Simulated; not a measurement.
**V4GeS8 (F-43m): magnetic orders compared**

The task here is to estimate one member of a computed series from the others.

Program: an electronic-structure code. Level of theory: DFT r²SCAN, scalar-relativistic, plane waves, PAW. These are calculated values, not measurements.

4 further runs of the same task are left out: 4 set aside as unsound or not needed.

### The starting structure

The structure is cubic, space group F-43m (No. 216). The conventional cell has a = 9.685 Å, b = 9.685 Å, c = 9.685 Å, α = 90.00°, β = 90.00°, γ = 90.00°. V (site symmetry 3m) is surrounded by 6 S at 2.28 to 2.57 Å. Ge (site symmetry -43m) has 4 S at 2.27 Å as nearest neighbours. S (site symmetry 3m) has 3 V at 2.28 Å as nearest neighbours. Around S (site symmetry 3m) lie 1 Ge at 2.27 Å and 3 V at 2.57 Å.

Structure file:

```cif
data_structure
_symmetry_space_group_name_H-M 'P 1'
_symmetry_Int_Tables_number 1
_cell_length_a 6.8485
_cell_length_b 6.8485
_cell_length_c 6.8485
_cell_angle_alpha 60.000
_cell_angle_beta 60.000
_cell_angle_gamma 60.000
_cell_volume 227.12
loop_
_atom_site_label
_atom_site_type_symbol
_atom_site_fract_x
_atom_site_fract_y
_atom_site_fract_z
_atom_site_occupancy
V1 V 0.39642 0.81075 0.39642 1
V2 V 0.39642 0.39642 0.81075 1
V3 V 0.39642 0.39642 0.39642 1
V4 V 0.81075 0.39642 0.39642 1
Ge1 Ge 0.00000 0.00000 0.00000 1
S1 S 0.62872 0.11385 0.62872 1
S2 S 0.62872 0.62872 0.11385 1
S3 S 0.62872 0.62872 0.62872 1
S4 S 0.11385 0.62872 0.62872 1
S5 S 0.13522 0.59434 0.13522 1
S6 S 0.13522 0.13522 0.59434 1
S7 S 0.13522 0.13522 0.13522 1
S8 S 0.59434 0.13522 0.13522 1
```

This cell comes from an earlier session at r²SCAN: 17.471 Å³/atom at -0.03 GPa, on a 4×4×4 mesh.

Set-up of the first run:

input.yaml reads:

```yaml
crystal:
  lattice:
    - [0.0, 4.8425893214, 4.8425893214]
    - [4.8425893214, 0.0, 4.8425893214]
    - [4.8425893214, 4.8425893214, 0.0]
  atoms:
    - { symbol: V, position: [0.3964160855, 0.8107517434, 0.3964160855], spin: 2.0 }
    - { symbol: V, position: [0.3964160855, 0.3964160855, 0.8107517434], spin: 2.0 }
    - { symbol: V, position: [0.3964160855, 0.3964160855, 0.3964160855], spin: 2.0 }
    - { symbol: V, position: [0.8107517434, 0.3964160855, 0.3964160855], spin: -2.0 }
    - { symbol: Ge, position: [0.0, 0.0, 0.0] }
    - { symbol: S, position: [0.6287170239, 0.1138489282, 0.6287170239] }
    - { symbol: S, position: [0.6287170239, 0.6287170239, 0.1138489282] }
    - { symbol: S, position: [0.6287170239, 0.6287170239, 0.6287170239] }
    - { symbol: S, position: [0.1138489282, 0.6287170239, 0.6287170239] }
    - { symbol: S, position: [0.1352214812, 0.5943355564, 0.1352214812] }
    - { symbol: S, position: [0.1352214812, 0.1352214812, 0.5943355564] }
    - { symbol: S, position: [0.1352214812, 0.1352214812, 0.1352214812] }
    - { symbol: S, position: [0.5943355564, 0.1352214812, 0.1352214812] }
basis:
  ecutwfc: 500
  ecutrho_ratio: 4
kpoints:
  mp_grid: { grid: [4, 4, 4] }
hamiltonian:
  xc: r2scan
scf:
  occupations: { method: gaussian, width: 0.05 }
  lower_state_search: "off"
output:
  forces: true
  stress: true
  eigenvalues: true
  populations: true
magnetization:
  spin_polarized: true
```

The run is started by

```console
> dft run input.yaml --threads 8 --pin off --max-ram 22528MiB --backend cpu --events-out ev --progress --plain --runs-dir out
```

Steps of the session up to this table: Ferrimagnetic, in the cell as typed; Antiferromagnetic, in the cell as typed; No spin polarisation.

One of the session's tables, all rows but one given; the rest of the session is left out.

```
                                  order  above the lowest (meV/atom)  largest moment (μB)
                          ferromagnetic                          5.4                 0.92
    ferrimagnetic, in the cell as typed                            ?                    ?
antiferromagnetic, in the cell as typed                          0.0                 1.13
                   no spin polarisation                         55.5                 0.00
```

Q: Estimate the row for ferrimagnetic, in the cell as typed from the others.

The run gave: above the lowest (meV/atom): 4.2; largest moment (μB): 1.35. In the column «above the lowest (meV/atom)» it lies between antiferromagnetic, in the cell as typed (0.0) and ferromagnetic (5.4).

The first row is the run of the earlier session that started with parallel moments (-1786.9976 eV/atom).

The work goes on in this order: antiferromagnetic, in the cell as typed, the lowest.

Limits of these values: Only these orders were tried, at zero temperature; the one found in experiment may not be among them. Warnings in the runs' records: stability check not made, stress scf threshold loose.

Wall time of the runs with 13 atoms in the input, where recorded: r2SCAN single point (3 runs), 4.2 to 39 s each; r2SCAN relaxation, 41 s; r2SCAN cell relaxation, 5.2 min. They ran on 8 threads of Arm Neoverse V2. The times give a sense of scale, and aren't a controlled comparison. The hosts were shared with other jobs. The program was a development build.
